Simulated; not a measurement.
This script for a ladder of methods at one geometry of C2H7ClSSi, SMILES C[Si](C)(S)Cl with the program, Python API holds a mistake.

Contents of `c2h7clssi.xyz`:
```text
12

C    -1.34100    0.99120    0.13690
Si    0.07880    0.06600   -0.42410
C     1.05590   -0.56730    0.97340
S    -0.49630   -1.58240   -1.61790
Cl    1.27220    1.24450   -1.62200
H    -1.96970    1.41950   -0.72870
H    -1.06540    1.90730    0.72460
H    -2.01930    0.44510    0.73610
H     1.95910   -1.12220    0.67970
H     1.46450    0.25260    1.63220
H     0.48720   -1.22620    1.65320
H     0.65100   -1.88320   -2.10950
```

`methods_c2h7clssi.py`:
```python
from pathlib import Path

import dft as az
import numpy as np


def main() -> None:
    system = az.Crystal.molecule_from_extxyz("c2h7clssi.xyz")

    job = (
        system.calculation()
        .basis(gaussian="cc-pVDZ")
        .hubbard("C", "p", u_eff=4.0)
    )

    print("functional    E (Ha)        dipole (D)   HOMO (eV)  LUMO (eV)")
    for name in ["lda", "r2scan0", "blyp", "r2scan", "cam_b3lyp"]:
        rep = job.functional(name).forces().orbitals().run(threads=1, pin="off", runs_dir="runs").report
        lines = Path(rep["orbitals_path"]).read_text().splitlines()
        field_of = lambda key: [line.split("=")[1].strip() for line in lines if line.startswith(key)]
        orbitals = [(27.211386 * float(e), s, float(n)) for e, s, n in zip(field_of("Ene="), field_of("Spin="), field_of("Occup="))]
        homo = max(e for e, _, n in orbitals if n > 0.5)
        lumo = min(e for e, _, n in orbitals if n < 0.5)
        dipole = 4.803205 * np.linalg.norm(rep["charge_distribution"]["dipole_moment_e_ang"])
        print(f"{name:10s} {rep['free_energy_ev'] / 27.211386246:14.6f} {dipole:9.3f} {homo:11.3f} {lumo:10.3f}")


if __name__ == "__main__":
    main()
```

```console
$ python methods_c2h7clssi.py
functional    E (Ha)        dipole (D)   HOMO (eV)  LUMO (eV)
Traceback (most recent call last):
  File "methods_c2h7clssi.py", line 29, in <module>
    main()
    ~~~~^^
  File "methods_c2h7clssi.py", line 18, in main
    rep = job.functional(name).forces().orbitals().run(threads=1, pin="off", runs_dir="runs").report
          ~~~~~~~~~~~~~~~~~~~~~~~~~~~~~~~~~~~~~~~~~~~~^^^^^^^^^^^^^^^^^^^^^^^^^^^^^^^^^^^^^^^
  ...
dft.RefusalError: invalid value for `basis.gaussian`: such a run doesn't read hamiltonian.hubbard; remove what it names
```
(Library frames cut from the traceback.)

Why does it end like this?

The fault: a Hubbard U isn't read in a Gaussian basis. The correction:

```diff
--- before
+++ after
@@ -9,7 +9,3 @@
 
-    job = (
-        system.calculation()
-        .basis(gaussian="cc-pVDZ")
-        .hubbard("C", "p", u_eff=4.0)
-    )
+    job = system.calculation().basis(gaussian="cc-pVDZ")
```

After the fix:

```console
$ python methods_c2h7clssi.py
functional    E (Ha)        dipole (D)   HOMO (eV)  LUMO (eV)
lda          -1223.601434     1.987      -6.015     -0.219
r2scan0      -1228.266825     2.066      -7.464      1.030
blyp         -1228.319856     1.888      -5.737      0.060
r2scan       -1228.278208     2.031      -6.305      0.243
cam_b3lyp    -1228.379094     2.000      -8.526      1.927
```

Reading the output:
- Total energies depend on the basis set; only differences at equal settings carry meaning.
- The geometry is a force-field or estimated start, not a minimum of this method, and the basis set is short of its limit. A lower total doesn't mark the better method: functionals have no common bound, and MP2 and coupled cluster aren't variational.
- Levels such as HOMO and LUMO are orbital energies: with these approximate functionals they aren't the ionisation energy and electron affinity, and their gap isn't the fundamental gap.
- For Al to Cl the sets with a tight d function, cc-pV(X+d)Z, are usual.
- Finished in 53 s on 1 thread of Arm Neoverse V1, on a shared host, peak memory 0.41 GiB.
